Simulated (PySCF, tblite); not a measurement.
# C2H6Fe (quintet): changes of charge, part 2 of 3

tblite 0.8.0 and PySCF 2.14.0. Atoms count from 0. The steps go on from the part before.

### Step 8. Geometry optimisation with GFN2-xTB

This step treats C₂H₆Fe+ (sextet).

What the job is given:

```
{"job": {"kind": "relax", "xc": "GFN2-xTB", "basis": "xTB"}, "charge": 1, "multiplicity": 6}
Fe     0.128200    -0.688100    -0.003500
C     -0.015400    -0.000800     1.856700
H     -0.710500     0.827800     1.909600
H      0.984500     0.390900     2.184000
H     -0.340800    -0.780200     2.623800
C      0.055800    -0.036000    -1.896600
H     -0.987900     0.079200    -2.235300
H      0.605500    -0.691700    -2.599500
H      0.553600     0.962700    -1.929300
```

The program printed:

```text
step      E/eV     max force
  0    -266.71237    2.918
  1    -266.94181    1.629
  2    -267.07915    0.846
  3    -267.14426    0.760
  4    -267.21444    0.552
  5    -267.22512    0.492
  6    -267.24637    0.391
  7    -267.27334    0.474
  8    -267.29448    0.458
  9    -267.31164    0.267
 10    -267.31678    0.105
 11    -267.31749    0.099
 12    -267.32090    0.163
 13    -267.32661    0.268
 14    -267.33867    0.389
 15    -267.35348    0.408
 16    -267.36507    0.312
 17    -267.37299    0.233
 18    -267.37866    0.215
 19    -267.38281    0.177
 20    -267.38642    0.111
 21    -267.38789    0.089
 22    -267.38860    0.111
 23    -267.38969    0.130
 24    -267.39226    0.158
 25    -267.39775    0.209
 26    -267.40438    0.253
 27    -267.41010    0.230
 28    -267.41502    0.148
 29    -267.41639    0.167
 30    -267.41832    0.189
 31    -267.41928    0.140
 32    -267.42038    0.063
 33    -267.42072    0.040
 34    -267.42081    0.028
 35    -267.42091    0.026
 36    -267.42100    0.020
 37    -267.42105    0.018
 38    -267.42108    0.016
 39    -267.42112    0.018
 40    -267.42117    0.025
 41    -267.42122    0.019
 42    -267.42125    0.015
 43    -267.42128    0.017
 44    -267.42131    0.018
 45    -267.42138    0.026
 46    -267.42146    0.028
 47    -267.42153    0.021
 48    -267.42158    0.019
 49    -267.42164    0.018
 50    -267.42170    0.020
 51    -267.42174    0.014
 52    -267.42175    0.005
```

Hardware: 1 thread of Arm Neoverse V1, shared host.

The steps of the relaxation: (not every step is listed)

| step | energy from step 0 (eV) | largest force (eV/Å) |
| --- | --- | --- |
| 0 | 0.0000 | 2.9180 |
| 1 | -0.2294 | 1.6293 |
| 2 | -0.3668 | 0.8462 |
| 3 | -0.4319 | 0.7602 |
| 4 | -0.5021 | 0.5520 |
| 5 | -0.5127 | 0.4924 |
| 6 | -0.5340 | 0.3913 |
| 7 | -0.5610 | 0.4743 |
| 8 | -0.5821 | 0.4585 |
| 11 | -0.6051 | 0.0992 |
| 14 | -0.6263 | 0.3890 |
| 17 | -0.6606 | 0.2328 |
| 20 | -0.6740 | 0.1112 |
| 23 | -0.6773 | 0.1295 |
| 26 | -0.6920 | 0.2535 |
| 29 | -0.7040 | 0.1668 |
| 32 | -0.7080 | 0.0630 |
| 35 | -0.7085 | 0.0259 |
| 38 | -0.7087 | 0.0157 |
| 41 | -0.7088 | 0.0190 |
| 44 | -0.7089 | 0.0182 |
| 47 | -0.7092 | 0.0205 |
| 48 | -0.7092 | 0.0193 |
| 49 | -0.7093 | 0.0184 |
| 50 | -0.7093 | 0.0196 |
| 51 | -0.7094 | 0.0136 |
| 52 | -0.7094 | 0.0046 |

Distances of close pairs at the start and the end, largest changes first:

| bond | before (Å) | after (Å) | change (Å) |
| --- | --- | --- | --- |
| Fe0–C1 | 1.988 | 2.208 | +0.220 |
| Fe0–C5 | 2.004 | 2.208 | +0.204 |
| C1–H4 | 1.141 | 1.081 | -0.060 |
| C5–H8 | 1.116 | 1.081 | -0.036 |
| C1–H3 | 1.123 | 1.092 | -0.031 |
| C5–H7 | 1.107 | 1.081 | -0.027 |
| C5–H6 | 1.103 | 1.091 | -0.012 |
| C1–H2 | 1.083 | 1.081 | -0.002 |

The final coordinates are the input of the step that follows.

### Step 9. Vibrational analysis with GFN2-xTB

What the job is given:

```
{"job": {"kind": "ir", "xc": "GFN2-xTB", "basis": "xTB"}, "charge": 1, "multiplicity": 6}
Fe     0.214791    -1.320677     0.002924
C     -0.068613     0.054100     1.707115
H     -0.714060     0.878539     1.439136
H      0.994564     0.301257     1.721060
H     -0.407061    -0.500844     2.570280
C      0.115886     0.046428    -1.728031
H     -0.974379     0.003616    -1.745375
H      0.592078    -0.415395    -2.580942
H      0.520022     1.016638    -1.476272
```

The program printed:

```text
mode    cm-1     km/mol
  1      75.7      1.41
  2      98.6      0.14
  3     127.4      0.01
  4     218.4      8.06
  5     252.3      0.14
  6     263.2      3.39
  7     291.1      6.84
  8     293.9     18.37
  9     354.6      9.65
 10     898.5     70.70
 11     927.4      0.91
 12    1340.0     17.33
 13    1340.3     11.32
 14    1366.9     34.70
 15    1371.8      0.09
 16    2942.7     19.35
 17    2953.9     35.95
 18    3073.9     34.42
 19    3074.6     21.19
 20    3101.3      0.41
 21    3106.8      0.83
ZPE 164.326  H(298)-E 187.478  G(298)-E 80.876 kJ/mol  S 357.54 J/(mol K)
```

Which atoms move in the most intense modes:

| cm⁻¹ | km/mol | atoms |
| --- | --- | --- |
| 294 | 18.4 | H3 32 %, H2 26 %, C1 15 % |
| 898 | 70.7 | H7 15 %, H6 15 %, H8 14 %, H4 14 % |
| 1340 | 17.3 | H3 45 %, H4 15 %, H2 12 %, H6 12 % |
| 1367 | 34.7 | H7 25 %, H8 22 %, H4 21 %, H2 19 % |
| 2943 | 19.4 | H3 60 %, H6 28 % |
| 2954 | 36.0 | H6 60 %, H3 29 % |
| 3074 | 34.4 | H2 42 %, H4 39 % |
| 3075 | 21.2 | H8 42 %, H7 38 % |

### Step 10. Relaxing the molecule at PBE-D3(BJ)/def2-SVP

This step treats C₂H₆Fe+ (sextet).

Settings changed since step 9:

```diff
@@ -1,2 +1,2 @@
-{"job": {"kind": "ir", "xc": "GFN2-xTB", "basis": "xTB"}, "charge": 1, "multiplicity": 6}
+{"job": {"xc": "PBE", "basis": "def2-SVP", "d3": "d3bj", "grid": 1, "kind": "geom"}, "charge": 1, "multiplicity": 6}
 Fe     0.214791    -1.320677     0.002924
```

The program printed:

```text
step   0  E = -1342.58973549  max force = 0.039216
step   1  E = -1342.60664790  max force = 0.021616
step   2  E = -1342.61041838  max force = 0.008855
step   3  E = -1342.61196228  max force = 0.003668
step   4  E = -1342.61261445  max force = 0.003124
step   5  E = -1342.61283863  max force = 0.002163
step   6  E = -1342.61296980  max force = 0.001711
step   7  E = -1342.61304384  max force = 0.001103
step   8  E = -1342.61306772  max force = 0.000721
step   9  E = -1342.61308734  max force = 0.000420
step  10  E = -1342.61312181  max force = 0.001082
step  11  E = -1342.61320722  max force = 0.002706
step  12  E = -1342.61329472  max force = 0.003224
step  13  E = -1342.61338263  max force = 0.002694
step  14  E = -1342.61344303  max force = 0.001104
step  15  E = -1342.61345706  max force = 0.000224
optimisation converged
```

It took 1.9 min on 1 thread of Arm Neoverse V1, shared host.

Along the way:

| step | energy from step 0 (eV) | largest force component (eV/Å) |
| --- | --- | --- |
| 0 | 0.0000 | 2.0166 |
| 1 | -0.4602 | 1.1115 |
| 2 | -0.5628 | 0.4553 |
| 3 | -0.6048 | 0.1886 |
| 4 | -0.6226 | 0.1606 |
| 5 | -0.6287 | 0.1112 |
| 6 | -0.6322 | 0.0880 |
| 7 | -0.6343 | 0.0567 |
| 8 | -0.6349 | 0.0371 |
| 9 | -0.6354 | 0.0216 |
| 10 | -0.6364 | 0.0556 |
| 11 | -0.6387 | 0.1391 |
| 12 | -0.6411 | 0.1658 |
| 13 | -0.6435 | 0.1385 |
| 14 | -0.6451 | 0.0568 |
| 15 | -0.6455 | 0.0115 |

Close pairs (by a distance rule), those that changed most:

| bond | before (Å) | after (Å) | change (Å) |
| --- | --- | --- | --- |
| Fe0–C1 | 2.208 | 1.987 | -0.221 |
| Fe0–C5 | 2.208 | 1.987 | -0.221 |
| C1–H4 | 1.081 | 1.113 | +0.033 |
| C5–H7 | 1.081 | 1.113 | +0.033 |
| C1–H2 | 1.081 | 1.110 | +0.030 |
| C5–H8 | 1.081 | 1.110 | +0.030 |
| C5–H6 | 1.091 | 1.114 | +0.022 |
| C1–H3 | 1.092 | 1.113 | +0.022 |

The end geometry stands in the next job.

| at the end point | value |
| --- | --- |
| point group (found at 0.08 Å tolerance) | C2 |
| rotational constants (GHz, main isotopes) | 27.601, 4.492, 4.077 |
| ⟨S²⟩ | 8.758 |

### Step 11. Single point (C2H6Fe (quintet)): BP86-D3(BJ)/ma-def2-SVP

Geometry: PBE-D3(BJ)/def2-SVP, that of another charge or spin state.

What the job is given:

```
{"job": {"kind": "sp", "xc": "BP86", "basis": "ma-def2-SVP", "d3": "d3bj", "grid": 2}, "charge": 0, "multiplicity": 5}
Fe     0.155629    -0.727319     0.051497
C      0.048340     0.170824     1.820360
H     -0.135185     1.250059     1.634676
H      1.024271    -0.011040     2.324239
H     -0.795287    -0.313039     2.362512
C      0.012998    -0.140786    -1.841505
H     -0.878196    -0.665363    -2.254986
H      0.952870    -0.460633    -2.344892
H     -0.111852     0.962422    -1.842422
```

The program printed:

```text
final grid: 67904 points
cycle   1  E = -1343.4575748122  dE =  3.116e-04  |g| = 2.754e-02  |ddm| = 5.846e-02
cycle   2  E = -1343.4471454737  dE =  1.043e-02  |g| = 1.597e-01  |ddm| = 3.231e-01
cycle   3  E = -1343.4578958782  dE = -1.075e-02  |g| = 1.229e-03  |ddm| = 2.716e-01
cycle   4  E = -1343.4578960421  dE = -1.639e-07  |g| = 1.093e-03  |ddm| = 4.268e-03
cycle   5  E = -1343.4578966185  dE = -5.765e-07  |g| = 1.587e-04  |ddm| = 1.588e-03
cycle   6  E = -1343.4578966319  dE = -1.339e-08  |g| = 5.135e-05  |ddm| = 4.327e-04
cycle   7  E = -1343.4578966342  dE = -2.273e-09  |g| = 3.575e-05  |ddm| = 2.084e-04
converged SCF energy = -1343.4578966342
```

It took 1.8 min on 1 thread of Arm Neoverse V1, shared host.

### Step 12. Single point (C2H6Fe+ (sextet)): BP86-D3(BJ)/ma-def2-SVP

Geometry: PBE-D3(BJ)/def2-SVP.

Settings changed since step 11:

```diff
@@ -1,2 +1,2 @@
-{"job": {"kind": "sp", "xc": "BP86", "basis": "ma-def2-SVP", "d3": "d3bj", "grid": 2}, "charge": 0, "multiplicity": 5}
+{"job": {"kind": "sp", "xc": "BP86", "basis": "ma-def2-SVP", "d3": "d3bj", "grid": 2}, "charge": 1, "multiplicity": 6}
 Fe     0.155629    -0.727319     0.051497
```

The program printed:

```text
coarse grid: 32648 points
cycle   1  E = -1328.5979504504  dE =  1.374e+01  |g| = 3.218e+00  |ddm| = 4.392e+01
cycle   2  E = -1304.1741160726  dE =  2.442e+01  |g| = 4.590e+00  |ddm| = 4.567e+01
cycle   3  E = -1335.9171627891  dE = -3.174e+01  |g| = 3.619e+00  |ddm| = 3.037e+01
cycle   4  E = -1337.3630971723  dE = -1.446e+00  |g| = 3.315e+00  |ddm| = 1.318e+00
cycle   5  E = -1336.4157921143  dE =  9.473e-01  |g| = 3.517e+00  |ddm| = 9.578e-01
cycle   6  E = -1336.4116658185  dE =  4.126e-03  |g| = 3.518e+00  |ddm| = 1.917e-01
cycle   7  E = -1336.4233260893  dE = -1.166e-02  |g| = 3.516e+00  |ddm| = 1.202e-02
cycle   8  E = -1336.4214661875  dE =  1.860e-03  |g| = 3.519e+00  |ddm| = 1.192e-01
cycle   9  E = -1336.4296552630  dE = -8.189e-03  |g| = 3.518e+00  |ddm| = 1.245e-01
cycle  10  E = -1262.0892735905  dE =  7.434e+01  |g| = 6.918e+00  |ddm| = 2.176e+01
cycle  11  E = -1341.8203912416  dE = -7.973e+01  |g| = 1.850e+00  |ddm| = 2.169e+01
cycle  12  E = -1342.6522596028  dE = -8.319e-01  |g| = 8.266e-01  |ddm| = 1.972e+00
cycle  13  E = -1342.6682183922  dE = -1.596e-02  |g| = 9.160e-01  |ddm| = 2.172e+00
cycle  14  E = -1343.0547925305  dE = -3.866e-01  |g| = 4.566e-01  |ddm| = 8.851e-01
cycle  15  E = -1343.1465192553  dE = -9.173e-02  |g| = 1.672e-01  |ddm| = 3.660e-01
cycle  16  E = -1343.1572667353  dE = -1.075e-02  |g| = 9.355e-02  |ddm| = 3.222e-01
cycle  17  E = -1343.1626261050  dE = -5.359e-03  |g| = 1.967e-02  |ddm| = 1.457e-01
cycle  18  E = -1343.1628772268  dE = -2.511e-04  |g| = 5.179e-03  |ddm| = 3.108e-02
cycle  19  E = -1343.1628918034  dE = -1.458e-05  |g| = 4.237e-03  |ddm| = 1.452e-02
cycle  20  E = -1343.1629028720  dE = -1.107e-05  |g| = 7.744e-04  |ddm| = 8.151e-03
cycle  21  E = -1343.1629038957  dE = -1.024e-06  |g| = 5.726e-04  |ddm| = 5.561e-03
final grid: 67904 points
cycle  22  E = -1343.1628843485  dE =  4.273e-06  |g| = 3.135e-03  |ddm| = 4.139e-03
cycle  23  E = -1343.1627262698  dE =  1.581e-04  |g| = 1.905e-02  |ddm| = 2.178e-02
cycle  24  E = -1343.1628884863  dE = -1.622e-04  |g| = 7.512e-04  |ddm| = 1.843e-02
cycle  25  E = -1343.1628888583  dE = -3.720e-07  |g| = 1.048e-04  |ddm| = 1.030e-03
cycle  26  E = -1343.1628888651  dE = -6.791e-09  |g| = 2.357e-05  |ddm| = 1.892e-04
converged SCF energy = -1343.1628888651
```

Run time: 73 s. Hardware: 1 thread of Arm Neoverse V1, shared host.

### Step 13. Single point (C2H6Fe (quintet)): BP86-D3(BJ)/ma-def2-SVP in acetonitrile

Geometry: PBE-D3(BJ)/def2-SVP.

What the job is given:

```
{"job": {"kind": "sp", "xc": "BP86", "basis": "ma-def2-SVP", "d3": "d3bj", "grid": 2, "solvent": "acetonitrile"}, "charge": 0, "multiplicity": 5}
Fe     0.111987    -0.682024     0.001753
C     -0.004626    -0.009488     1.879729
H     -0.727915     0.835369     1.906401
H      0.987027     0.376277     2.204642
H     -0.337532    -0.776360     2.612466
C      0.066831    -0.034258    -1.887848
H     -0.988359     0.073370    -2.224314
H      0.594087    -0.700714    -2.604515
H      0.544606     0.969502    -1.928059
```

The program printed:

```text
final grid: 67904 points
cycle   1  E = -1343.4638500690  dE =  7.889e-05  |g| = 3.150e-02  |ddm| = 1.521e-01
cycle   2  E = -1343.4518731725  dE =  1.198e-02  |g| = 1.705e-01  |ddm| = 3.686e-01
cycle   3  E = -1343.4643134807  dE = -1.244e-02  |g| = 9.641e-03  |ddm| = 2.859e-01
cycle   4  E = -1343.4643521811  dE = -3.870e-05  |g| = 5.029e-03  |ddm| = 1.548e-02
cycle   5  E = -1343.4643616144  dE = -9.433e-06  |g| = 2.351e-03  |ddm| = 6.931e-03
cycle   6  E = -1343.4643643431  dE = -2.729e-06  |g| = 1.079e-03  |ddm| = 9.154e-03
cycle   7  E = -1343.4643653375  dE = -9.945e-07  |g| = 3.275e-04  |ddm| = 1.056e-02
cycle   8  E = -1343.4643654227  dE = -8.518e-08  |g| = 9.512e-05  |ddm| = 2.604e-03
cycle   9  E = -1343.4643654317  dE = -9.029e-09  |g| = 6.490e-05  |ddm| = 3.844e-04
converged SCF energy = -1343.4643654317
```

Run time: 3.8 s. Hardware: 1 thread of Arm Neoverse V1, shared host; peak memory 0.51 GiB.

### Step 14. Single point (C₂H₆Fe+ (sextet)): BP86-D3(BJ)/ma-def2-SVP in acetonitrile

Geometry: PBE-D3(BJ)/def2-SVP.

What the job is given:

```
{"job": {"kind": "sp", "xc": "BP86", "basis": "ma-def2-SVP", "d3": "d3bj", "grid": 2, "solvent": "acetonitrile"}, "charge": 1, "multiplicity": 6}
Fe     0.155629    -0.727319     0.051497
C      0.048340     0.170824     1.820360
H     -0.135185     1.250059     1.634676
H      1.024271    -0.011040     2.324239
H     -0.795287    -0.313039     2.362512
C      0.012998    -0.140786    -1.841505
H     -0.878196    -0.665363    -2.254986
H      0.952870    -0.460633    -2.344892
H     -0.111852     0.962422    -1.842422
```

The program printed:

```text
final grid: 67904 points
cycle   1  E = -1343.2528189266  dE =  3.802e-03  |g| = 1.028e-01  |ddm| = 2.336e-01
cycle   2  E = -1343.0483626167  dE =  2.045e-01  |g| = 6.968e-01  |ddm| = 7.783e-01
cycle   3  E = -1343.2572630253  dE = -2.089e-01  |g| = 3.966e-02  |ddm| = 6.179e-01
cycle   4  E = -1343.2579914357  dE = -7.284e-04  |g| = 4.356e-03  |ddm| = 3.964e-02
cycle   5  E = -1343.2579992260  dE = -7.790e-06  |g| = 1.366e-03  |ddm| = 4.492e-03
cycle   6  E = -1343.2580000139  dE = -7.878e-07  |g| = 5.528e-04  |ddm| = 1.285e-03
cycle   7  E = -1343.2580001352  dE = -1.213e-07  |g| = 7.939e-05  |ddm| = 6.414e-04
cycle   8  E = -1343.2580001121  dE =  2.310e-08  |g| = 2.700e-05  |ddm| = 8.897e-05
cycle   9  E = -1343.2580001125  dE = -3.929e-10  |g| = 6.970e-06  |ddm| = 3.950e-05
converged SCF energy = -1343.2580001125
```

Wall time 3.7 s (1 thread of Arm Neoverse V1, shared host); peak memory 0.51 GiB.

[end of part 2 of 3]
